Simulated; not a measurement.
# C4H10BClO2: relaxing the atoms and harmonic vibrations, part 3 of 3

The task, for C4H10BClO2: 3 runs in a chain (relaxing the atoms and harmonic vibrations).

DFT PBE+D3(BJ), Gaussian basis def2-SVP, and further levels as typed in the inputs. The steps go on from the part before.

### Step 4. Harmonic vibrations

It takes the final geometry of step 3.

The input, input.yaml:

```yaml
crystal:
  periodic: [false, false, false]
  atoms:
    - { symbol: C, position_ang: [-3.51300816, 0.347082, 0.47447603] }
    - { symbol: C, position_ang: [-2.4419974, -0.14161469, -0.47450928] }
    - { symbol: O, position_ang: [-1.16237733, 0.0990147, 0.11986173] }
    - { symbol: B, position_ang: [0.01854619, -0.21436377, -0.44692593] }
    - { symbol: Cl, position_ang: [0.08580376, -0.99644181, -2.06885651] }
    - { symbol: O, position_ang: [1.14793526, 0.07135545, 0.22900236] }
    - { symbol: C, position_ang: [2.47176206, -0.2005726, -0.24232063] }
    - { symbol: C, position_ang: [3.45997823, 0.26496981, 0.80322213] }
    - { symbol: H, position_ang: [-3.45428268, -0.1809002, 1.42695857] }
    - { symbol: H, position_ang: [-4.50064887, 0.17458833, 0.04256779] }
    - { symbol: H, position_ang: [-3.40027326, 1.41478296, 0.66618476] }
    - { symbol: H, position_ang: [-2.49768752, 0.38121218, -1.43209019] }
    - { symbol: H, position_ang: [-2.55124868, -1.21026439, -0.67305961] }
    - { symbol: H, position_ang: [2.62962482, 0.31861927, -1.19043552] }
    - { symbol: H, position_ang: [2.57394543, -1.27194737, -0.42965181] }
    - { symbol: H, position_ang: [4.47952264, 0.06829617, 0.46620371] }
    - { symbol: H, position_ang: [3.35497668, 1.3354672, 0.98338282] }
    - { symbol: H, position_ang: [3.29942684, -0.25928625, 1.74599159] }
basis:
  gaussian: { orbitals: def2-TZVP }
hamiltonian:
  xc: { name: B3LYP }
  dispersion: d3bj
phonons: {}
```

Run with:

```console
> dft run input.yaml --threads 2 --pin off --max-ram 6144MiB --backend cpu --events-out ev --progress --plain --runs-dir out
```

Output, shortened:

```text
Warning: RAYON_NUM_THREADS=2 ignored (pool sized by the plan → 2); use --threads N
[...]
Functional definition: B3LYP
[...]
1894 factors; their error is unknown
[...]
mean field -21612.84507195 eV, -794.2574066814 hartree, gradient 3.3e-5 eV, S^2 0.000000; 0 other end points of the search recorded, 0 dependent functions left out
[...]
reference -21612.84543882 eV, -794.2574201640 hartree; 36, 36 occupied and 278, 278 virtual orbitals, 1894 factors
[...]
reference -21612.84541614 eV, -794.2574193305 hartree; 36, 36 occupied and 278, 278 virtual orbitals, 1894 factors
[...]
1894 factors; their error is unknown
[...]
mean field -21612.84503477 eV, -794.2574053152 hartree, gradient 1.8e-6 eV, S^2 0.000000; 0 other end points of the search recorded, 0 dependent functions left out
[...]
reference -21612.84540165 eV, -794.2574187977 hartree; 36, 36 occupied and 278, 278 virtual orbitals, 1894 factors
[...]
1894 factors; their error is unknown
```

### Step 5. The log goes on: n-vib

Output, continued, shortened:

```text
mean field -21612.84501908 eV, -794.2574047388 hartree, gradient 1.9e-6 eV, S^2 0.000000; 0 other end points of the search recorded, 0 dependent functions left out
[...]
reference -21612.84538597 eV, -794.2574182215 hartree; 36, 36 occupied and 278, 278 virtual orbitals, 1894 factors
[...]
1894 factors; their error is unknown
[...]
1894 factors; their error is unknown
mean field -21612.84507767 eV, -794.2574068919 hartree, gradient 1.8e-6 eV, S^2 0.000000; 0 other end points of the search recorded, 0 dependent functions left out
[...]
reference -21612.84544457 eV, -794.2574203750 hartree; 36, 36 occupied and 278, 278 virtual orbitals, 1894 factors
[...]
1894 factors; their error is unknown
[...]
mean field -21612.84495619 eV, -794.2574024275 hartree, gradient 1.8e-6 eV, S^2 0.000000; 0 other end points of the search recorded, 0 dependent functions left out
[...]
```

### Step 6. The log goes on: n-vib

The log, continued, shortened:

```text
reference -21612.84532304 eV, -794.2574159089 hartree; 36, 36 occupied and 278, 278 virtual orbitals, 1894 factors
[...]
1894 factors; their error is unknown
mean field -21612.84499348 eV, -794.2574037978 hartree, gradient 1.9e-6 eV, S^2 0.000000; 0 other end points of the search recorded, 0 dependent functions left out
[...]
reference -21612.84536039 eV, -794.2574172814 hartree; 36, 36 occupied and 278, 278 virtual orbitals, 1894 factors
[...]
Atom 14 at     2.573945    -1.271947    -0.429652 Å, force     0.000098    -0.000452     0.000045 eV/Å
Atom 15 at     4.479523     0.068296     0.466204 Å, force     0.000339    -0.000117    -0.000092 eV/Å
Atom 16 at     3.354977     1.335467     0.983383 Å, force     0.000040     0.000313     0.000038 eV/Å
Atom 17 at     3.299427    -0.259286     1.745992 Å, force    -0.000050    -0.000250     0.000467 eV/Å
Dipole moment:     0.001408    -0.016152    -0.033879 e Å
[...]
```

Wall time 25 min (2 threads of Arm Neoverse V1, shared host); peak memory 1.2 GiB.

Harmonic frequencies from the force constants, with rigid motions projected out (i: imaginary):

| mode | cm⁻¹ |
| --- | --- |
| 1 | 36 |
| 2 | 38 |
| 3 | 91 |
| 4 | 106 |
| 5 | 143 |
| 6 | 173 |
| 7 | 263 |
| 8 | 267 |
| 9 | 302 |
| 10 | 329 |
| 11 | 402 |
| 12 | 547 |
| 13 | 586 |
| 14 | 609 |
| 15 | 816 |
| 16 | 817 |
| 17 | 878 |
| 18 | 929 |
| 19 | 1047 |
| 20 | 1056 |
| 21 | 1127 |
| 22 | 1137 |
| 23 | 1180 |
| 24 | 1183 |
| 25 | 1268 |
| 26 | 1314 |
| 27 | 1316 |
| 28 | 1376 |
| 29 | 1407 |
| 30 | 1416 |
| 31 | 1429 |
| 32 | 1476 |
| 33 | 1485 |
| 34 | 1485 |
| 35 | 1498 |
| 36 | 1499 |
| 37 | 1522 |
| 38 | 1528 |
| 39 | 3033 |
| 40 | 3034 |
| 41 | 3041 |
| 42 | 3042 |
| 43 | 3067 |
| 44 | 3068 |
| 45 | 3107 |
| 46 | 3107 |
| 47 | 3115 |
| 48 | 3115 |

### Step 7. The runs side by side

This closing draws on all 3 parts.

```
step                                   level  energy above the lowest (eV)  charge  2S+1 typed  ⟨S²⟩  dipole (D)     time
   2     PBE+D3(BJ), Gaussian basis def2-SVP                           n/a       0           1  0.00        0.26     89 s
   3  B3LYP+D3(BJ), Gaussian basis def2-TZVP                         0.000       0           1  0.00        0.18  4.8 min
   4  B3LYP+D3(BJ), Gaussian basis def2-TZVP                         0.000       0           1  0.00        0.18   25 min
```

Energies compare only among runs of one formula, size, charge, level and basis; each such set counts from its lowest member.

```
                     quantity            value
harmonic frequencies (step 4)  36 to 3115 cm⁻¹
   zero-point energy (step 4)         4.017 eV
```

**Reading.** In step 4 all modes are real: a minimum.
